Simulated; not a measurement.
# C2H9BOSi2: molecular dynamics

Aim: follow the molecule's vibrations and see whether its bonds hold. The start is relaxed first. Runs: 107 steps of 2.5 fs at constant energy, with velocities drawn for 300 K; 183 steps of 0.5 fs under a Langevin thermostat at 500 K. SMILES of the start: C=C([SiH3])OB[SiH3].

All numbers below are computed with an electronic-structure code (RKS PBE0-D4/STO-3G).

### 1 The structure to begin with

Bond lengths: C1–C2 1.286 Å, C2–Si3 1.838 Å, C2–O4 1.468 Å, O4–B5 1.496 Å, B5–Si6 1.952 Å, C1–H7 1.066 Å, C1–H8 1.138 Å, Si3–H9 1.450 Å, Si3–H10 1.515 Å, Si3–H11 1.444 Å, B5–H12 1.199 Å, Si6–H13 1.479 Å, Si6–H14 1.501 Å, Si6–H15 1.490 Å. Angles (14 of 22 angles, heavy atoms first): C1–C2–Si3 117.9°, C1–C2–O4 124.5°, Si3–C2–O4 117.3°, C2–O4–B5 121.5°, O4–B5–Si6 125.8°, C2–C1–H7 124.3°, C2–C1–H8 119.4°, C2–Si3–H9 108.6°, C2–Si3–H10 108.0°, C2–Si3–H11 110.9°, O4–B5–H12 114.9°, Si6–B5–H12 117.4°, B5–Si6–H13 111.5°, B5–Si6–H14 111.0°.

Coordinates:

```xyz
15

C    -0.8068   -0.3499    1.2777
C     0.2376   -0.7216    0.6250
Si    0.4673   -2.5203    0.3232
O     1.3335    0.1724    0.2317
B     1.0693    1.5401   -0.3140
Si   -0.5572    2.1088   -1.2306
H    -1.5896   -1.0063    1.5837
H    -0.9553    0.7542    1.5110
H     1.4318   -2.6906   -0.7462
H     1.0701   -3.1316    1.5713
H    -0.7956   -3.1614    0.0406
H     2.0421    2.2307   -0.4372
H    -0.3481    3.3705   -1.9734
H    -1.6762    2.3275   -0.2551
H    -0.9447    1.0267   -2.1782
```

### 2 Relaxing the start

The input, input.yaml:

```yaml
crystal:
  periodic: [false, false, false]
  atoms:
    - { symbol: C, position_ang: [-0.8068, -0.3499, 1.2777] }
    - { symbol: C, position_ang: [0.2376, -0.7216, 0.625] }
    - { symbol: Si, position_ang: [0.4673, -2.5203, 0.3232] }
    - { symbol: O, position_ang: [1.3335, 0.1724, 0.2317] }
    - { symbol: B, position_ang: [1.0693, 1.5401, -0.314] }
    - { symbol: Si, position_ang: [-0.5572, 2.1088, -1.2306] }
    - { symbol: H, position_ang: [-1.5896, -1.0063, 1.5837] }
    - { symbol: H, position_ang: [-0.9553, 0.7542, 1.511] }
    - { symbol: H, position_ang: [1.4318, -2.6906, -0.7462] }
    - { symbol: H, position_ang: [1.0701, -3.1316, 1.5713] }
    - { symbol: H, position_ang: [-0.7956, -3.1614, 0.0406] }
    - { symbol: H, position_ang: [2.0421, 2.2307, -0.4372] }
    - { symbol: H, position_ang: [-0.3481, 3.3705, -1.9734] }
    - { symbol: H, position_ang: [-1.6762, 2.3275, -0.2551] }
    - { symbol: H, position_ang: [-0.9447, 1.0267, -2.1782] }
basis:
  gaussian: { orbitals: STO-3G }
hamiltonian:
  xc: pbe0
  dispersion: d4
relax:
  f_tol: 0.02
  max_steps: 40
scf:
  lower_state_search: "off"
```

Command:

```sh
dft run input.yaml --threads 1 --pin off --max-ram 2048MiB --backend cpu --events-out ev --progress --plain --runs-dir out
```

What it wrote, cut to the lines that bear on the results:

```text
Warning: RAYON_NUM_THREADS=1 ignored (pool sized by the plan → 1); use --threads N
[...]
Functional definition: PBE0
[...]
662 factors; integrals over basis functions are off by at most 1.5e-5 eV
[...]
mean field -20441.83735526 eV, -751.2236668308 hartree, gradient 4.4e-6 eV, S^2 0.000000; 0 other end points of the search recorded, 0 dependent functions left out
[...]
reference -20441.83737585 eV, -751.2236675875 hartree; 31, 31 occupied and 16, 16 virtual orbitals, 662 factors
relax step   1: F+E_penalty+E_count = -20442.15555349 eV  Δ(F+E_penalty+E_count) = +0.000e0 eV  max|allowed force component| = 4.626e0 eV/Å  Δτ_max = 0.0000 Å  (14 SCF iters, accepted)
[...]
relax step   3: F+E_penalty+E_count = -20442.98335589 eV  Δ(F+E_penalty+E_count) = -1.480e-1 eV  max|allowed force component| = 1.554e0 eV/Å  Δτ_max = 0.1150 Å  (19 SCF iters, accepted)
[...]
relax step   5: F+E_penalty+E_count = -20443.10147523 eV  Δ(F+E_penalty+E_count) = -3.047e-2 eV  max|allowed force component| = 2.488e-1 eV/Å  Δτ_max = 0.1133 Å  (20 SCF iters, accepted)
[...]
relax step   7: F+E_penalty+E_count = -20443.11673089 eV  Δ(F+E_penalty+E_count) = -6.558e-3 eV  max|allowed force component| = 1.160e-1 eV/Å  Δτ_max = 0.1026 Å  (20 SCF iters, accepted)
[...]
relax step   9: F+E_penalty+E_count = -20443.12560926 eV  Δ(F+E_penalty+E_count) = -4.907e-3 eV  max|allowed force component| = 1.308e-1 eV/Å  Δτ_max = 0.1106 Å  (19 SCF iters, accepted)
[...]
relax step  10: F+E_penalty+E_count = -20443.12818598 eV  Δ(F+E_penalty+E_count) = -2.577e-3 eV  max|allowed force component| = 1.404e-1 eV/Å  Δτ_max = 0.0609 Å  (20 SCF iters, accepted)
[...]
662 factors; integrals over basis functions are off by at most 2.5e-5 eV
mean field -20442.80269550 eV, -751.2591424304 hartree, gradient 2.0e-6 eV, S^2 0.000000; 0 other end points of the search recorded, 0 dependent functions left out
[...]
reference -20442.80271580 eV, -751.2591431763 hartree; 31, 31 occupied and 16, 16 virtual orbitals, 662 factors
```

### 3 The output, continued: start relaxed

The log, continued, cut to the lines that bear on the results:

```text
relax step  11: F+E_penalty+E_count = -20443.13081365 eV  Δ(F+E_penalty+E_count) = -2.628e-3 eV  max|allowed force component| = 1.154e-1 eV/Å  Δτ_max = 0.0630 Å  (19 SCF iters, accepted)
[...]
relax step  13: F+E_penalty+E_count = -20443.13503812 eV  Δ(F+E_penalty+E_count) = -1.817e-3 eV  max|allowed force component| = 6.350e-2 eV/Å  Δτ_max = 0.0547 Å  (20 SCF iters, accepted)
[...]
relax step  15: F+E_penalty+E_count = -20443.13650362 eV  Δ(F+E_penalty+E_count) = -2.100e-4 eV  max|allowed force component| = 9.447e-2 eV/Å  Δτ_max = 0.0940 Å  (19 SCF iters, accepted)
[...]
relax step  17: F+E_penalty+E_count = -20443.13755118 eV  Δ(F+E_penalty+E_count) = -2.625e-4 eV  max|allowed force component| = 1.428e-2 eV/Å  Δτ_max = 0.0093 Å  (12 SCF iters, accepted)
[...]
Atom 7 at    -1.187689     0.752676     1.623490 Å, force     0.000938    -0.002367     0.001685 eV/Å
Atom 8 at     0.922919    -2.391993    -1.203314 Å, force    -0.002709    -0.002057     0.008757 eV/Å
Atom 9 at     1.666717    -2.899878     0.975968 Å, force    -0.006375     0.001381    -0.005847 eV/Å
Atom 10 at    -0.607998    -3.224076     0.401069 Å, force     0.008782     0.004551    -0.001850 eV/Å
Atom 11 at     2.063612     2.075706    -0.112179 Å, force     0.003951    -0.000764    -0.001920 eV/Å
Atom 12 at    -0.040850     2.773051    -2.344660 Å, force    -0.000117    -0.000700     0.003745 eV/Å
Atom 13 at    -1.390012     2.729582    -0.454339 Å, force     0.001159    -0.001369    -0.001003 eV/Å
Atom 14 at    -1.188386     0.828162    -1.776876 Å, force     0.002557     0.002310     0.002125 eV/Å
Dipole moment:    -0.138245    -0.386704     0.092438 e Å
Checks for a lower state left out: stability, starts, cluster_reference, orbital_swaps, neighbouring_geometries, increment
```

It took 3.1 min on 1 thread of an x86-64 CPU, shared host; peak memory 0.15 GiB.

Relaxation path:

```csv
step,energy from step 1 (eV),largest force component (eV/Å)
1,0.0000,4.6261
2,-0.6798,2.5000
3,-0.8278,1.5538
4,-0.9155,0.8637
5,-0.9459,0.2488
6,-0.9546,0.1897
7,-0.9612,0.1160
8,-0.9651,0.1334
9,-0.9701,0.1308
10,-0.9726,0.1404
11,-0.9753,0.1154
12,-0.9777,0.0912
13,-0.9795,0.0635
14,-0.9807,0.0518
15,-0.9810,0.0945
16,-0.9817,0.0512
17,-0.9820,0.0143
18,-0.9822,0.0058
19,-0.9823,0.0088
```

Step 1 is the start.

After: Bond lengths: C1–C2 1.337 Å, C2–Si3 1.875 Å, C2–O4 1.434 Å, O4–B5 1.352 Å, B5–Si6 1.970 Å, C1–H7 1.092 Å, C1–H8 1.094 Å, Si3–H9 1.444 Å, Si3–H10 1.444 Å, Si3–H11 1.442 Å, B5–H12 1.177 Å, Si6–H13 1.444 Å, Si6–H14 1.446 Å, Si6–H15 1.445 Å. Angles (14 of 22 angles, heavy atoms first): C1–C2–Si3 125.3°, C1–C2–O4 120.0°, Si3–C2–O4 114.6°, C2–O4–B5 122.2°, O4–B5–Si6 127.0°, C2–C1–H7 121.1°, C2–C1–H8 122.2°, C2–Si3–H9 109.2°, C2–Si3–H10 109.5°, C2–Si3–H11 108.0°, O4–B5–H12 112.4°, Si6–B5–H12 120.6°, B5–Si6–H13 110.7°, B5–Si6–H14 111.2°.

### 4 Run 1

107 steps of 2.5 fs at constant energy, with velocities drawn for 300 K, from the relaxed start.

The input, input.yaml:

```yaml
crystal:
  periodic: [false, false, false]
  atoms:
    - { symbol: C, position_ang: [-1.005881, -0.278574, 1.305518] }
    - { symbol: C, position_ang: [0.143133, -0.656957, 0.735529] }
    - { symbol: Si, position_ang: [0.55948, -2.402932, 0.193953] }
    - { symbol: O, position_ang: [1.216448, 0.283257, 0.593667] }
    - { symbol: B, position_ang: [1.096239, 1.405991, -0.150287] }
    - { symbol: Si, position_ang: [-0.455997, 1.949116, -1.234343] }
    - { symbol: H, position_ang: [-1.813536, -0.993931, 1.476304] }
    - { symbol: H, position_ang: [-1.187689, 0.752676, 1.62349] }
    - { symbol: H, position_ang: [0.922919, -2.391993, -1.203314] }
    - { symbol: H, position_ang: [1.666717, -2.899878, 0.975968] }
    - { symbol: H, position_ang: [-0.607998, -3.224076, 0.401069] }
    - { symbol: H, position_ang: [2.063612, 2.075706, -0.112179] }
    - { symbol: H, position_ang: [-0.04085, 2.773051, -2.34466] }
    - { symbol: H, position_ang: [-1.390012, 2.729582, -0.454339] }
    - { symbol: H, position_ang: [-1.188386, 0.828162, -1.776876] }
basis:
  gaussian: { orbitals: STO-3G }
hamiltonian:
  xc: pbe0
  dispersion: d4
md:
  timestep: 2.5
  n_steps: 107
  ensemble: nve
  temperature: 300.0
  initial_velocities: maxwell_boltzmann
  seed: 842116
scf:
  lower_state_search: "off"
```

Command:

```sh
dft run input.yaml --threads 1 --pin off --max-ram 2048MiB --backend cpu --events-out ev --progress --plain --runs-dir out
```

What it wrote, cut to the lines that bear on the results:

```text
Warning: RAYON_NUM_THREADS=1 ignored (pool sized by the plan → 1); use --threads N
[...]
[... 1 set-up line as earlier in the session ...]
[...]
662 factors; integrals over basis functions are off by at most 1.6e-5 eV
[...]
mean field -20442.81056284 eV, -751.2594315496 hartree, gradient 3.1e-6 eV, S^2 0.000000; 0 other end points of the search recorded, 0 dependent functions left out
[...]
reference -20442.81058306 eV, -751.2594322926 hartree; 31, 31 occupied and 16, 16 virtual orbitals, 662 factors
md step     0: t =     0.00 fs  T =   300.0 K  F+E_penalty+E_count = -20443.13787299 eV  E_kin = 0.504114 eV  conserved = -20442.63375899 eV  (14 SCF iters)
[...]
md step    13: t =    32.50 fs  T =   221.9 K  F+E_penalty+E_count = -20441.84960812 eV  E_kin = 0.372799 eV  conserved = -20441.47680954 eV  (20 SCF iters, 7 dispersion substeps)
[...]
md step    26: t =    65.00 fs  T = 20837.6 K  F+E_penalty+E_count = -20426.17861660 eV  E_kin = 35.015106 eV  conserved = -20391.16351106 eV  (27 SCF iters, 55 dispersion substeps)
[...]
md step    39: t =    97.50 fs  T = 20996.2 K  F+E_penalty+E_count = -20426.14883239 eV  E_kin = 35.281525 eV  conserved = -20390.86730753 eV  (22 SCF iters, 63 dispersion substeps)
[...]
md step    50: t =   125.00 fs  T = 21241.7 K  F+E_penalty+E_count = -20426.89638429 eV  E_kin = 35.694193 eV  conserved = -20391.20219166 eV  (23 SCF iters, 63 dispersion substeps)
md step    51: t =   127.50 fs  T = 21191.2 K  F+E_penalty+E_count = -20426.97722511 eV  E_kin = 35.609214 eV  conserved = -20391.36801135 eV  (23 SCF iters, 63 dispersion substeps)
```

### 5 The output, continued: dynamics from the start

Output, continued, cut to the lines that bear on the results:

```text
md step    52: t =   130.00 fs  T = 21289.7 K  F+E_penalty+E_count = -20427.12917402 eV  E_kin = 35.774846 eV  conserved = -20391.35432759 eV  (23 SCF iters, 63 dispersion substeps)
[...]
md step    66: t =   165.00 fs  T = 21113.2 K  F+E_penalty+E_count = -20426.93132696 eV  E_kin = 35.478121 eV  conserved = -20391.45320567 eV  (26 SCF iters, 57 dispersion substeps)
[...]
md step    80: t =   200.00 fs  T = 20559.4 K  F+E_penalty+E_count = -20425.74788031 eV  E_kin = 34.547563 eV  conserved = -20391.20031724 eV  (23 SCF iters, 57 dispersion substeps)
[...]
md step    94: t =   235.00 fs  T = 21457.1 K  F+E_penalty+E_count = -20427.31325729 eV  E_kin = 36.056105 eV  conserved = -20391.25715266 eV  (23 SCF iters, 57 dispersion substeps)
[...]
Atom 7 at   -22.954773   171.945261    40.276501 Å, force     0.000006    -0.000048    -0.000010 eV/Å
Atom 8 at     0.579161    -4.878536    -1.428960 Å, force    -0.334511    -0.611434    -0.070196 eV/Å
Atom 9 at     2.668935    -4.821272    -0.622601 Å, force     0.152466    -0.614252     0.321788 eV/Å
Atom 10 at     1.011199    -6.085841     0.537578 Å, force    -0.215119     0.515095     0.757225 eV/Å
Atom 11 at    -0.763785    -0.543785    -1.984676 Å, force    -0.210422    -0.669811     0.179308 eV/Å
Atom 12 at    -0.276159     2.883561    -1.166164 Å, force    -0.128804    -0.441608     0.552926 eV/Å
Atom 13 at    -0.889669     2.132418     1.029695 Å, force     0.507677    -0.076417     0.389648 eV/Å
Atom 14 at    -2.281440     1.872322    -0.690710 Å, force    -0.874706     0.116784    -0.278705 eV/Å
Dipole moment:    -0.050627    -0.058780     0.152044 e Å
Checks for a lower state left out: stability, starts, cluster_reference, orbital_swaps, neighbouring_geometries, increment
```

Wall time 14 min (1 thread of an x86-64 CPU, shared host); peak memory 0.12 GiB.

### 6 Frames and traces

The trajectory, every 8 steps (energies from step 0):

```csv
time (fs),T (K),potential energy change (meV/atom),total energy change (meV/atom)
0.0,300,0.0,0.00
20.0,243,50.3,43.85
40.0,750,43.5,93.87
60.0,20700,1152.9,3438.21
80.0,21262,1086.3,3434.51
100.0,21335,1061.0,3417.41
120.0,21147,1098.8,3434.21
140.0,21027,1125.1,3447.03
160.0,20775,1135.1,3428.81
180.0,20886,1130.0,3436.22
200.0,20559,1159.3,3428.90
220.0,21221,1069.8,3413.50
240.0,21410,1054.3,3419.18
260.0,21222,1083.5,3427.36
267.5,21771,997.5,3402.78
```

time (fs), T (K) and a bar:
```
      0.0        300 
     12.5        205 
     22.5        191 
     35.0        494 
     47.5      22846 ##############################
     57.5      20582 ###########################
     70.0      20938 ###########################
     82.5      21337 ############################
     92.5      20699 ###########################
    105.0      20798 ###########################
    117.5      21251 ############################
    127.5      21191 ############################
    140.0      21027 ############################
    150.0      21552 ############################
    162.5      21196 ############################
    175.0      20860 ###########################
    185.0      21317 ############################
    197.5      21062 ############################
    210.0      21243 ############################
    220.0      21221 ############################
    232.5      21651 ############################
    245.0      20864 ###########################
    255.0      21825 #############################
    267.5      21771 #############################
```

Bonds that form or break, judged by distance (formed within 1.15 times the sum of covalent radii and held on average over 10 fs, broken when stretched by half; pairs already stretched at the start don't count as bonds):

```csv
time (fs),bond,event
45.0,C1–H8,breaks
47.5,C1–H7,breaks
67.5,C1–Si3,forms
100.0,C2–Si3,breaks
```

On run 1: The run blows up, reaching 22918 K, so it describes no real motion.

### 7 Run 2

183 steps of 0.5 fs under a Langevin thermostat at 500 K, from the relaxed start.

Changes to input.yaml since step 4:

```diff
@@ -24,8 +24,9 @@
 md:
-  timestep: 2.5
-  n_steps: 107
-  ensemble: nve
-  temperature: 300.0
+  timestep: 0.5
+  n_steps: 183
+  ensemble: nvt_langevin
+  temperature: 500.0
   initial_velocities: maxwell_boltzmann
-  seed: 842116
+  seed: 694950
+  friction: 0.001
 scf:
```

Command:

```sh
dft run input.yaml --threads 1 --pin off --max-ram 2048MiB --backend cpu --events-out ev --progress --plain --runs-dir out
```

What it wrote, cut to the lines that bear on the results:

```text
Warning: RAYON_NUM_THREADS=1 ignored (pool sized by the plan → 1); use --threads N
[...]
[... 1 set-up line as earlier in the session ...]
[...]
662 factors; integrals over basis functions are off by at most 1.6e-5 eV
[...]
mean field -20442.81056284 eV, -751.2594315496 hartree, gradient 3.1e-6 eV, S^2 0.000000; 0 other end points of the search recorded, 0 dependent functions left out
[...]
reference -20442.81058306 eV, -751.2594322926 hartree; 31, 31 occupied and 16, 16 virtual orbitals, 662 factors
md step     0: t =     0.00 fs  T =   466.7 K  F+E_penalty+E_count = -20443.13787299 eV  E_kin = 0.904820 eV  (14 SCF iters)
[...]
md step    22: t =    11.00 fs  T =   253.5 K  F+E_penalty+E_count = -20442.80376704 eV  E_kin = 0.491605 eV  (22 SCF iters, 3 dispersion substeps)
[...]
md step    44: t =    22.00 fs  T =   258.1 K  F+E_penalty+E_count = -20442.79300476 eV  E_kin = 0.500397 eV  (22 SCF iters, 3 dispersion substeps)
[...]
md step    66: t =    33.00 fs  T =   240.7 K  F+E_penalty+E_count = -20442.71679570 eV  E_kin = 0.466770 eV  (21 SCF iters, 3 dispersion substeps)
[...]
md step    88: t =    44.00 fs  T =   330.0 K  F+E_penalty+E_count = -20442.86901278 eV  E_kin = 0.639853 eV  (21 SCF iters, 3 dispersion substeps)
md step    89: t =    44.50 fs  T =   316.5 K  F+E_penalty+E_count = -20442.86031628 eV  E_kin = 0.613701 eV  (21 SCF iters, 3 dispersion substeps)
md step    90: t =    45.00 fs  T =   308.4 K  F+E_penalty+E_count = -20442.84239185 eV  E_kin = 0.598034 eV  (21 SCF iters, 3 dispersion substeps)
```

### 8 More of the same log: dynamics from the start

Output, continued, cut to the lines that bear on the results:

```text
md step    91: t =    45.50 fs  T =   294.8 K  F+E_penalty+E_count = -20442.81662815 eV  E_kin = 0.571569 eV  (22 SCF iters, 3 dispersion substeps)
[...]
md step   114: t =    57.00 fs  T =   231.7 K  F+E_penalty+E_count = -20442.69474891 eV  E_kin = 0.449327 eV  (21 SCF iters, 3 dispersion substeps)
[...]
md step   137: t =    68.50 fs  T =   238.9 K  F+E_penalty+E_count = -20442.66388465 eV  E_kin = 0.463155 eV  (21 SCF iters, 3 dispersion substeps)
[...]
md step   160: t =    80.00 fs  T =   257.1 K  F+E_penalty+E_count = -20442.64525504 eV  E_kin = 0.498464 eV  (22 SCF iters, 3 dispersion substeps)
[...]
md step   182: t =    91.00 fs  T =   313.3 K  F+E_penalty+E_count = -20442.74826072 eV  E_kin = 0.607363 eV  (22 SCF iters, 3 dispersion substeps)
[...]
Atom 7 at    -0.986977     0.723275     1.650364 Å, force    -0.736866     0.236428     0.411640 eV/Å
Atom 8 at     1.234486    -2.341189    -1.151357 Å, force     0.243039     0.106364    -0.391472 eV/Å
Atom 9 at     1.003118    -3.387886     0.877800 Å, force     0.253997    -0.039860     0.577543 eV/Å
Atom 10 at    -0.859711    -3.075926    -0.425549 Å, force    -0.058742     0.315823     0.083083 eV/Å
Atom 11 at     2.341040     1.827430    -0.002224 Å, force    -0.699190    -0.365374    -0.072718 eV/Å
Atom 12 at     0.283971     3.105422    -1.859647 Å, force    -0.185733     0.156731    -0.278827 eV/Å
Atom 13 at    -1.101436     2.598484    -0.018206 Å, force    -0.389193     0.664887     0.403483 eV/Å
Atom 14 at    -0.933170     1.023075    -1.594977 Å, force     0.105315     0.380157    -0.426107 eV/Å
Dipole moment:    -0.228454    -0.301864     0.053933 e Å
Checks for a lower state left out: stability, starts, cluster_reference, orbital_swaps, neighbouring_geometries, increment
```

Wall time 23 min (1 thread of an x86-64 CPU, shared host); peak memory 0.12 GiB.

### 9 Frames and traces

One step in 8; energies are changes from step 0:

```csv
time (fs),T (K),potential energy change (meV/atom)
0.0,467,0.0
4.0,246,25.6
8.0,176,32.5
12.0,253,22.4
16.0,224,26.8
20.0,270,21.5
24.0,235,26.6
28.0,190,32.8
32.0,242,27.2
36.0,199,35.5
40.0,241,30.5
44.0,330,17.9
48.0,214,33.4
52.0,201,35.7
56.0,256,27.1
60.0,212,33.0
64.0,302,22.2
68.0,256,29.4
72.0,218,33.7
76.0,292,25.0
80.0,257,32.8
84.0,321,24.6
88.0,368,18.3
91.5,309,26.5
```

time (fs), T (K) and a bar:
```
      0.0        467 ##############################
      4.0        246 #######
      8.0        176 
     12.0        253 ########
     16.0        224 #####
     20.0        270 ##########
     24.0        235 ######
     28.0        190 #
     32.0        242 #######
     36.0        199 ##
     40.0        241 #######
     44.0        330 ################
     47.5        229 ######
     51.5        183 #
     55.5        270 ##########
     59.5        209 ###
     63.5        290 ############
     67.5        276 ##########
     71.5        215 ####
     75.5        291 ############
     79.5        266 #########
     83.5        309 ##############
     87.5        368 ####################
     91.5        309 ##############
```

[end of part 1 of 2]
